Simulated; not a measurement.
This session for a rigid scan of one bond length of CH₄BNO, SMILES BN=CO with the Python package of the program (0.2.0) holds a mistake.

Notebook, run cell by cell (the value of a cell's last expression is shown):

**Cell 1**
```python
from dataclasses import dataclass

import dft as az
import numpy as np
```

**Cell 2**
```python
@dataclass
class RunConfig:
    basis_set: str = "def2-SVP"
    xc: str = "r2scan"
```

**Cell 3**
```python
opts = RunConfig()
```

**Cell 4**
```python
geometry = (
    az.Crystal.molecule()
    .atom("B", (-0.3965, 1.2848, -0.7444))
    .atom("N", (-0.3442, -0.1529, -0.4059))
    .atom("C", (0.3506, -0.5818, 0.5646))
    .atom("O", (0.5159, -1.9347, 0.8502))
    .atom("si2", (-1.1175, 1.6638, -1.6811))
    .atom("H", (0.1427, 2.1578, -0.1307))
    .atom("H", (0.9781, 0.1031, 1.2028))
    .atom("H", (-0.0369, -2.5973, 0.2888))
)
```
Output:
```text
Traceback (most recent call last):
  File "<cell 4>", line 7, in <module>
    .atom("si2", (-1.1175, 1.6638, -1.6811))
     ~~~~^^^^^^^^^^^^^^^^^^^^^^^^^^^^^^^^^^^
  ...
dft.errors.InputError: .atom('si2', …): `si2` is not an element symbol (H … Og, case-exact)
```

Why does it end like this?

The fault: the element symbol isn't valid. The change:

```diff
--- before
+++ after
@@
     .atom("O", (0.5159, -1.9347, 0.8502))
-    .atom("si2", (-1.1175, 1.6638, -1.6811))
+    .atom("H", (-1.1175, 1.6638, -1.6811))
     .atom("H", (0.1427, 2.1578, -0.1307))
```

The cells in order, each with its output:

(earlier cells as before)

```python
geometry = (
    az.Crystal.molecule()
    .atom("B", (-0.3965, 1.2848, -0.7444))
    .atom("N", (-0.3442, -0.1529, -0.4059))
    .atom("C", (0.3506, -0.5818, 0.5646))
    .atom("O", (0.5159, -1.9347, 0.8502))
    .atom("H", (-1.1175, 1.6638, -1.6811))
    .atom("H", (0.1427, 2.1578, -0.1307))
    .atom("H", (0.9781, 0.1031, 1.2028))
    .atom("H", (-0.0369, -2.5973, 0.2888))
)
```

```python
symbols = [site.symbol for site in geometry.cartesian_sites]
start = np.array([site.position_ang for site in geometry.cartesian_sites])
axis = (start[3] - start[2]) / np.linalg.norm(start[3] - start[2])
moving = [3, 7]
lengths, energies = [1.225, 1.281, 1.337, 1.393, 1.448, 1.504, 1.56, 1.643], []
for length in lengths:
    xyz = start.copy()
    xyz[moving] += (length - np.linalg.norm(start[3] - start[2])) * axis
    point = az.Crystal.molecule()
    for symbol, xyz in zip(symbols, xyz):
        point = point.atom(symbol, xyz.tolist())
    job = (
        point.calculation()
        .basis(gaussian=opts.basis_set)
        .functional(opts.xc)
    )
    r = job.run(threads=1, pin="off").report
    energies.append(r["free_energy_ev"])
    print(f"r = {length:6.3f} A  E = {energies[-1]:.5f} eV  <S^2> = {abs(r['mean_field']['state']['spin_squared']):.3f}")
```

    r =  1.225 A  E = -5307.60390 eV  <S^2> = 0.000
    r =  1.281 A  E = -5307.81036 eV  <S^2> = 0.000
    r =  1.337 A  E = -5307.82612 eV  <S^2> = 0.000
    r =  1.393 A  E = -5307.71033 eV  <S^2> = 0.000
    r =  1.448 A  E = -5307.51062 eV  <S^2> = 0.000
    r =  1.504 A  E = -5307.25099 eV  <S^2> = 0.000
    r =  1.560 A  E = -5306.95728 eV  <S^2> = 0.000
    r =  1.643 A  E = -5306.49266 eV  <S^2> = 0.000

```python
# quartic fit about the minimum
fit = np.polynomial.Polynomial.fit(lengths, np.array(energies) - min(energies), 4).convert()
roots = [r.real for r in fit.deriv().roots() if abs(r.imag) < 1e-9 and fit.deriv(2)(r.real) > 0]
r_e = min(roots, key=lambda r: abs(r - lengths[int(np.argmin(energies))]))
print(f"minimum of the fit at {r_e:.4f} A, force constant {fit.deriv(2)(r_e):.2f} eV/A^2")
```

    minimum of the fit at 1.3145 A, force constant 48.82 eV/A^2

Total energies depend on the basis set; only differences at equal settings carry meaning. The rest of the molecule is held rigid at a force-field or estimated start geometry, and the basis set is modest; single-reference methods fail as a bond breaks. The orbitals are restricted, so S² is zero by construction. Finished in 23 s on 1 thread of Arm Neoverse V1 (shared host), peak memory 0.19 GiB.

(Lines on the test bed's own set-up are left out of the output.)
